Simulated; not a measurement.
**ClF3Zr: molecular dynamics**

The plan is to follow the molecule's vibrations and see whether its bonds hold. The start is relaxed first. Runs: 250 steps of 2 fs under a Nosé-Hoover thermostat at 400 K; 250 steps of 1 fs at constant energy, with velocities drawn for 300 K.

Program: an electronic-structure code. Level of theory: RKS PBE-D4/def2-SVP. These are calculated values, not measurements.

### 1 Starting point

Bond lengths: Zr1–Cl2 2.520 Å, Zr1–F3 1.980 Å, Zr1–F4 1.979 Å, Zr1–F5 1.979 Å. Angles: Cl2–Zr1–F3 109.4°, Cl2–Zr1–F4 109.5°, Cl2–Zr1–F5 109.5°, F3–Zr1–F4 109.5°, F3–Zr1–F5 109.5°, F4–Zr1–F5 109.5°.

Structure file:

```xyz
5

Zr    0.0000    0.0000    0.0000
Cl    0.0000    0.0000    2.5200
F     1.8671    0.0000   -0.6593
F    -0.9326    1.6157   -0.6593
F    -0.9326   -1.6157   -0.6593
```

### 2 Relaxing the start

The input, input.yaml:

```yaml
crystal:
  periodic: [false, false, false]
  atoms:
    - { symbol: Zr, position_ang: [0.0, 0.0, 0.0] }
    - { symbol: Cl, position_ang: [0.0, 0.0, 2.52] }
    - { symbol: F, position_ang: [1.8671, 0.0, -0.6593] }
    - { symbol: F, position_ang: [-0.9326, 1.6157, -0.6593] }
    - { symbol: F, position_ang: [-0.9326, -1.6157, -0.6593] }
basis:
  gaussian: { orbitals: def2-SVP }
hamiltonian:
  xc: pbe
  dispersion: d4
relax:
  f_tol: 0.02
  max_steps: 40
```

Launch:

```sh
$ dft run input.yaml --threads 2 --pin off --max-ram 3072MiB --backend cpu --events-out ev --progress --plain --runs-dir out
```

Standard output (excerpt; [...] marks lines left out):

```text
Warning: RAYON_NUM_THREADS=2 ignored (pool sized by the plan → 2); use --threads N
[...]
Functional definition: PBE
[...]
917 factors; their error is unknown
[...]
mean field -21939.95148641 eV, -806.2783456922 hartree, gradient 4.5e-5 eV, S^2 0.000000; 0 other end points of the search recorded, 0 dependent functions left out
[...]
reference -21939.95156143 eV, -806.2783484494 hartree; 28, 28 occupied and 63, 63 virtual orbitals, 917 factors
relax step   1: F+E_penalty+E_count = -21940.05547435 eV  Δ(F+E_penalty+E_count) = +0.000e0 eV  max|allowed force component| = 1.972e0 eV/Å  Δτ_max = 0.0000 Å  (29 SCF iters, accepted)
[...]
relax step   3: F+E_penalty+E_count = -21940.48221273 eV  Δ(F+E_penalty+E_count) = -6.244e-2 eV  max|allowed force component| = 8.296e-2 eV/Å  Δτ_max = 0.0528 Å  (30 SCF iters, accepted)
[...]
relax step   4: F+E_penalty+E_count = -21940.48251842 eV  Δ(F+E_penalty+E_count) = -3.057e-4 eV  max|allowed force component| = 1.145e-2 eV/Å  Δτ_max = 0.0038 Å  (29 SCF iters, accepted)
917 factors; their error is unknown
mean field -21940.37222938 eV, -806.2938077113 hartree, gradient 1.5e-5 eV, S^2 0.000000; 1 other end points of the search recorded, 0 dependent functions left out
[...]
reference -21940.37230344 eV, -806.2938104329 hartree; 28, 28 occupied and 63, 63 virtual orbitals, 917 factors
Total energy: -21940.48259248 eV, -806.2978634805 hartree
Atom 0 at     0.000419     0.000000     0.025768 Å, force     0.000262     0.000000    -0.009175 eV/Å
Atom 1 at     0.000089    -0.000000     2.379704 Å, force     0.000031    -0.000000     0.007101 eV/Å
Atom 2 at     1.790280    -0.000000    -0.620949 Å, force    -0.011454     0.000000     0.000789 eV/Å
Atom 3 at    -0.894444     1.549970    -0.621212 Å, force     0.005580    -0.009512     0.000642 eV/Å
Atom 4 at    -0.894444    -1.549970    -0.621212 Å, force     0.005580     0.009512     0.000642 eV/Å
Dipole moment:     0.000041     0.000000    -0.041019 e Å
```

It took 3.1 s on 2 threads of AMD EPYC 9R45 (Zen 5), shared host; peak memory 0.15 GiB.

Step by step:

```tsv
step	energy from step 1 (eV)	largest force component (eV/Å)
1	0.0000	1.9724
2	-0.3643	1.5005
3	-0.4267	0.0830
4	-0.4270	0.0115
```

Step 1 is the start.

After: Bond lengths: Zr1–Cl2 2.354 Å, Zr1–F3 1.903 Å, Zr1–F4 1.903 Å, Zr1–F5 1.903 Å. Angles: Cl2–Zr1–F3 109.9°, Cl2–Zr1–F4 109.9°, Cl2–Zr1–F5 109.9°, F3–Zr1–F4 109.1°, F3–Zr1–F5 109.1°, F4–Zr1–F5 109.1°.

### 3 Run 1

250 steps of 2 fs under a Nosé-Hoover thermostat at 400 K, from the relaxed start.

The input, input.yaml:

```yaml
crystal:
  periodic: [false, false, false]
  atoms:
    - { symbol: Zr, position_ang: [0.000419, 0.0, 0.025768] }
    - { symbol: Cl, position_ang: [8.9e-05, 0.0, 2.379704] }
    - { symbol: F, position_ang: [1.79028, 0.0, -0.620949] }
    - { symbol: F, position_ang: [-0.894444, 1.54997, -0.621212] }
    - { symbol: F, position_ang: [-0.894444, -1.54997, -0.621212] }
basis:
  gaussian: { orbitals: def2-SVP }
hamiltonian:
  xc: pbe
  dispersion: d4
md:
  timestep: 2.0
  n_steps: 250
  ensemble: nvt_nose_hoover
  temperature: 400.0
  initial_velocities: maxwell_boltzmann
  seed: 916520
  nose_hoover: { tau: 20.0, chain_length: 5 }
```

Launch:

```sh
$ dft run input.yaml --threads 2 --pin off --max-ram 3072MiB --backend cpu --events-out ev --progress --plain --runs-dir out
```

Standard output (excerpt; [...] marks lines left out):

```text
Warning: RAYON_NUM_THREADS=2 ignored (pool sized by the plan → 2); use --threads N
[...]
[... 1 set-up line as earlier in the session ...]
[...]
917 factors; their error is unknown
[...]
mean field -21940.37222936 eV, -806.2938077105 hartree, gradient 1.1e-5 eV, S^2 0.000000; 0 other end points of the search recorded, 0 dependent functions left out
[...]
reference -21940.37230342 eV, -806.2938104321 hartree; 28, 28 occupied and 63, 63 virtual orbitals, 917 factors
md step     0: t =     0.00 fs  T =   400.0 K  F+E_penalty+E_count = -21940.48251842 eV  E_kin = 0.155112 eV  conserved = -21940.32740642 eV  (28 SCF iters)
[...]
md step    18: t =    36.00 fs  T =   424.9 K  F+E_penalty+E_count = -21940.31753271 eV  E_kin = 0.164784 eV  conserved = -21940.32581721 eV  (28 SCF iters, 3 dispersion substeps)
[...]
md step    36: t =    72.00 fs  T =   382.8 K  F+E_penalty+E_count = -21940.12098269 eV  E_kin = 0.148432 eV  conserved = -21940.32693128 eV  (26 SCF iters, 3 dispersion substeps)
[...]
md step    54: t =   108.00 fs  T =   507.0 K  F+E_penalty+E_count = -21940.04083646 eV  E_kin = 0.196590 eV  conserved = -21940.32414141 eV  (26 SCF iters, 3 dispersion substeps)
[...]
md step    70: t =   140.00 fs  T =   480.0 K  F+E_penalty+E_count = -21940.39202901 eV  E_kin = 0.186139 eV  conserved = -21940.32641716 eV  (25 SCF iters, 3 dispersion substeps)
md step    71: t =   142.00 fs  T =   518.1 K  F+E_penalty+E_count = -21940.41610740 eV  E_kin = 0.200894 eV  conserved = -21940.32675204 eV  (26 SCF iters, 3 dispersion substeps)
```

### 4 The output, continued: dynamics from the start

The log, continued (excerpt; [...] marks lines left out):

```text
md step    72: t =   144.00 fs  T =   541.3 K  F+E_penalty+E_count = -21940.43455143 eV  E_kin = 0.209908 eV  conserved = -21940.32696779 eV  (26 SCF iters, 3 dispersion substeps)
[...]
md step    94: t =   188.00 fs  T =   240.2 K  F+E_penalty+E_count = -21940.38599314 eV  E_kin = 0.093152 eV  conserved = -21940.32642727 eV  (28 SCF iters, 3 dispersion substeps)
[...]
md step   116: t =   232.00 fs  T =   303.2 K  F+E_penalty+E_count = -21940.12751178 eV  E_kin = 0.117571 eV  conserved = -21940.32517203 eV  (28 SCF iters, 3 dispersion substeps)
[...]
md step   138: t =   276.00 fs  T =   927.6 K  F+E_penalty+E_count = -21940.26254585 eV  E_kin = 0.359692 eV  conserved = -21940.32664765 eV  (28 SCF iters, 3 dispersion substeps)
[...]
md step   160: t =   320.00 fs  T =   359.4 K  F+E_penalty+E_count = -21940.41980024 eV  E_kin = 0.139378 eV  conserved = -21940.32702098 eV  (26 SCF iters, 3 dispersion substeps)
md step   161: t =   322.00 fs  T =   382.8 K  F+E_penalty+E_count = -21940.43082757 eV  E_kin = 0.148444 eV  conserved = -21940.32715237 eV  (26 SCF iters, 3 dispersion substeps)
```

### 5 The output, continued: dynamics from the start

The log, continued (excerpt; [...] marks lines left out):

```text
md step   162: t =   324.00 fs  T =   387.2 K  F+E_penalty+E_count = -21940.43429277 eV  E_kin = 0.150143 eV  conserved = -21940.32715388 eV  (26 SCF iters, 3 dispersion substeps)
[...]
md step   180: t =   360.00 fs  T =   311.2 K  F+E_penalty+E_count = -21940.35152002 eV  E_kin = 0.120683 eV  conserved = -21940.32608624 eV  (26 SCF iters, 3 dispersion substeps)
[...]
md step   198: t =   396.00 fs  T =   534.5 K  F+E_penalty+E_count = -21940.18972198 eV  E_kin = 0.207262 eV  conserved = -21940.32648131 eV  (28 SCF iters, 3 dispersion substeps)
[...]
md step   216: t =   432.00 fs  T =   630.5 K  F+E_penalty+E_count = -21940.07802342 eV  E_kin = 0.244481 eV  conserved = -21940.32369948 eV  (27 SCF iters, 3 dispersion substeps)
[...]
md step   248: t =   496.00 fs  T =   463.1 K  F+E_penalty+E_count = -21940.43476500 eV  E_kin = 0.179589 eV  conserved = -21940.32716027 eV  (28 SCF iters, 3 dispersion substeps)
md step   249: t =   498.00 fs  T =   461.7 K  F+E_penalty+E_count = -21940.43287845 eV  E_kin = 0.179033 eV  conserved = -21940.32713748 eV  (29 SCF iters, 3 dispersion substeps)
[...]
md step   250: t =   500.00 fs  T =   439.2 K  F+E_penalty+E_count = -21940.42317420 eV  E_kin = 0.170322 eV  conserved = -21940.32699937 eV  (28 SCF iters, 3 dispersion substeps)
Total energy: -21940.42324847 eV, -806.2956826282 hartree
Atom 0 at    -0.003998     0.003886     0.039395 Å, force    -0.521726    -0.764979    -0.860718 eV/Å
Atom 1 at     0.058454     0.105091     2.377733 Å, force    -0.027120    -0.048906     0.175376 eV/Å
Atom 2 at     1.779984    -0.122354    -0.622055 Å, force    -0.134016     0.220268     0.052638 eV/Å
Atom 3 at    -1.012720     1.493962    -0.620290 Å, force     0.321362    -0.204677     0.095286 eV/Å
Atom 4 at    -0.853571    -1.586363    -0.682781 Å, force     0.361500     0.798295     0.537418 eV/Å
Dipole moment:     0.025130     0.071536     0.032122 e Å
```

It took 2.5 min on 2 threads of AMD EPYC 9R45 (Zen 5), shared host; peak memory 0.15 GiB.

### 6 The trajectory

One step in 18; energies are changes from step 0:

```tsv
time (fs)	T (K)	potential energy change (meV/atom)	conserved energy change (meV/atom)
0.0	400	0.0	0.00
36.0	425	33.0	0.32
72.0	383	72.3	0.10
108.0	507	88.3	0.65
144.0	541	9.6	0.09
180.0	274	15.8	0.20
216.0	481	48.4	0.36
252.0	475	63.1	0.27
288.0	571	50.2	0.50
324.0	387	9.6	0.05
360.0	311	26.2	0.26
396.0	534	58.6	0.19
432.0	630	80.9	0.74
468.0	393	15.7	0.11
500.0	439	11.9	0.08
```

time (fs), T (K) and a bar:
```
      0.0        400 ###############
     22.0        373 ##############
     44.0        737 ##############################
     66.0        223 #######
     86.0         73 
    108.0        507 ####################
    130.0        558 ######################
    152.0        425 ################
    174.0        404 ###############
    196.0        363 #############
    218.0        561 ######################
    240.0        283 #########
    260.0        242 ########
    282.0        674 ###########################
    304.0        307 ###########
    326.0        373 ##############
    348.0        437 ################
    370.0        604 ########################
    392.0        496 ###################
    414.0        295 ##########
    434.0        590 #######################
    456.0        257 ########
    478.0        388 ##############
    500.0        439 #################
```

Maxima of the velocity power spectrum (cm⁻¹, relative height; resolution about 130 cm⁻¹): 120 (100), 670 (86).

### 7 Frames from the trajectory

Positions (Å) and forces (eV/Å):

```xyz
5
time_fs=62.0 T=209 dE=0.4203
Zr    0.086    0.129    0.063   -0.970   -1.728   -2.033
Cl   -0.156   -0.199    2.352    0.284    0.402    0.605
F     1.760   -0.179   -0.902   -0.829    0.413    0.820
F    -1.024    1.486   -0.789    0.732   -0.595    0.644
F    -0.853   -1.554   -0.297    0.783    1.509   -0.036
5
time_fs=124.0 T=931 dE=0.1172
Zr    0.050    0.049    0.048    0.140    0.338   -0.133
Cl   -0.106   -0.102    2.436    0.216    0.222   -0.455
F     1.746   -0.032   -0.862   -0.347    0.045    0.483
F    -0.917    1.497   -0.754    0.198   -0.234    0.332
F    -0.865   -1.508   -0.460   -0.207   -0.370   -0.228
5
time_fs=188.0 T=240 dE=0.0965
Zr   -0.026   -0.053    0.007    0.176    0.425    1.486
Cl    0.054    0.095    2.383   -0.115   -0.195   -0.289
F     1.763    0.081   -0.520    0.874   -0.086   -0.428
F    -0.837    1.543   -0.536   -0.485    0.683   -0.400
F    -0.897   -1.547   -0.721   -0.450   -0.827   -0.369
5
time_fs=250.0 T=524 dE=0.2936
Zr   -0.054   -0.033   -0.007   -0.355   -0.894   -0.186
Cl    0.172    0.172    2.308   -0.362   -0.238    0.332
F     1.823   -0.121   -0.256    0.093    0.191   -0.584
F    -1.026    1.554   -0.428    0.196   -0.026   -0.278
F    -0.854   -1.598   -0.888    0.429    0.968    0.715
5
time_fs=312.0 T=210 dE=0.1311
Zr   -0.004    0.017    0.062   -0.109   -0.516   -1.957
Cl    0.050    0.062    2.394   -0.042   -0.025    0.302
F     1.794   -0.141   -0.651   -0.885    0.313    0.455
F    -1.025    1.492   -0.680    0.648   -0.628    0.473
F    -0.839   -1.548   -0.735    0.388    0.856    0.727
5
time_fs=376.0 T=635 dE=0.1623
Zr    0.021   -0.020    0.018    0.719    1.515    0.585
Cl   -0.060   -0.024    2.372    0.168    0.151    0.068
F     1.739    0.166   -0.781    0.261   -0.348    0.040
F    -0.787    1.537   -0.698   -0.371    0.088   -0.003
F    -0.938   -1.562   -0.334   -0.776   -1.406   -0.689
5
time_fs=438.0 T=679 dE=0.3386
Zr    0.023   -0.017   -0.053   -0.538   -0.599    2.879
Cl   -0.051    0.025    2.340    0.209    0.089   -0.475
F     1.766    0.100   -0.634    2.074   -0.067   -0.860
F    -0.843    1.541   -0.503   -1.126    1.721   -0.829
F    -0.933   -1.607   -0.271   -0.619   -1.144   -0.715
5
time_fs=500.0 T=439 dE=0.0593
Zr   -0.004    0.004    0.039   -0.522   -0.765   -0.861
Cl    0.059    0.105    2.378   -0.027   -0.049    0.175
F     1.780   -0.122   -0.622   -0.134    0.220    0.053
F    -1.013    1.494   -0.620    0.321   -0.205    0.095
F    -0.854   -1.586   -0.683    0.361    0.798    0.537
```

Reading of run 1. Against a set 400 K the second half averages 459 K with a spread of 184 K. The conserved energy strays from its start by at most 0.80 meV/atom, 2.3 % of the mean kinetic energy, fair for a step of 2 fs. No bond forms or breaks.

(Part 1 of 2 ends here.)
